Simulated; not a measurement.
# GeBr4: from a guess to a relaxed structure

Where does this trial cell of GeBr4 go when cell and atoms are let free?

Computed with an electronic-structure code (DFT PBE, scalar-relativistic, plane waves, PAW, unless a step's input says otherwise).

**1. The starting structure**

The structure is hexagonal, space group P6/mmm (No. 191). The conventional cell has a = 6.002 Å, b = 6.002 Å, c = 6.549 Å, α = 90.00°, β = 90.00°, γ = 120.00°. Ge (site symmetry 6/mmm) is surrounded by 8 Br at 3.00 to 3.27 Å. Around Br (site symmetry 6/mmm) lie 2 Ge at 3.27 Å. Br (site symmetry mmm) has 4 Br at 3.00 Å and 2 Ge at 3.00 Å as nearest neighbours.

Coordinates:

```cif
data_structure
_symmetry_space_group_name_H-M 'P6/mmm'
_symmetry_Int_Tables_number 191
_cell_length_a 6.0024
_cell_length_b 6.0024
_cell_length_c 6.5487
_cell_angle_alpha 90.000
_cell_angle_beta 90.000
_cell_angle_gamma 120.000
_cell_volume 204.33
loop_
_atom_site_label
_atom_site_type_symbol
_atom_site_symmetry_multiplicity
_atom_site_Wyckoff_symbol
_atom_site_fract_x
_atom_site_fract_y
_atom_site_fract_z
_atom_site_occupancy
Ge1 Ge 1 a 0.00000 0.00000 0.00000 1
Br1 Br 1 b 0.00000 0.00000 0.50000 1
Br2 Br 3 f 0.50000 0.00000 0.00000 1
```

The cell is invented: random cell by space group and Wyckoff sites (P6/mmm, No. 191). Its size is a rough estimate.

**2. Probe: one point on a coarse mesh**

Contents of input.yaml:

```yaml
crystal:
  lattice:
    - [6.00244529, 0.0, 0.0]
    - [-3.00122264, 5.1982701, 0.0]
    - [0.0, 0.0, 6.54868698]
  atoms:
    - { symbol: Ge, position: [0.0, 0.0, 0.0] }
    - { symbol: Br, position: [0.0, 0.0, 0.5] }
    - { symbol: Br, position: [0.5, 0.0, 0.0] }
    - { symbol: Br, position: [0.0, 0.5, 0.0] }
    - { symbol: Br, position: [0.5, 0.5, 0.0] }
basis:
  ecutwfc: 420
kpoints:
  mp_grid: { grid: [3, 3, 4] }
hamiltonian:
  xc: pbe
scf:
  occupations: { method: gaussian, width: 0.1 }
  lower_state_search: "off"
output:
  forces: true
  stress: true
  eigenvalues: true
```

Launch:

```bash
dft run input.yaml --threads 1 --pin off --max-ram 2048MiB --backend cpu --events-out ev --progress --plain --runs-dir out
```

Standard output, shortened:

```text
[...]
SCF converged after 10 iterations
Free energy (F): -15427.427889 eV
[...]
E sigma→0 (E₀):  -15427.412709 eV
Entropy (-TS):   -0.030359 eV (-6.072 meV/atom)
Fermi energy:    0.307227 eV
[...]
--- Forces (eV/Å), atoms counted from 1 ---
  atom   1  Ge     0.00000000    -0.00000000     0.00000000
  atom   2  Br     0.00000000    -0.00000000     0.00000000
  atom   3  Br     0.00000000     0.00000000     0.00000000
  atom   4  Br     0.00000000     0.00000000     0.00000000
  atom   5  Br    -0.00000000     0.00000000     0.00000000
[...]
--- Stress (GPa, compression-positive) ---
       -0.039762       0.000000       0.000000
        0.000000      -0.039762       0.000000
        0.000000       0.000000      -4.171269
  P = ⅓ Tr σ = -1.4169 GPa (-14.169 kbar)
--- Band table (eV; the first three rows and the last of 9) ---
  k-point 0: bands = ["-24.8519", "-24.8519", "-24.8432", "-24.8432", "-24.8409", "-15.0490", "-13.3407", "-13.3407", "-12.0618", "-6.5492", "-4.9073", "-4.4554", "-4.4554", "-2.7580", "-0.8790", "-0.7100", "-0.7100", "0.1999", "0.1999", "0.2322", "1.1798", "1.1798", "3.9645", "5.1012", [...]
[...]
```

Run time: 4.8 s. Hardware: 1 thread of Arm Neoverse V1, shared host; peak memory 0.41 GiB.

The probe gives pressure -1.4 GPa, largest force 0.00 eV/Å, gap on this mesh none (metal). A cheap, loose relaxation comes first.

[end of part 1 of 3]
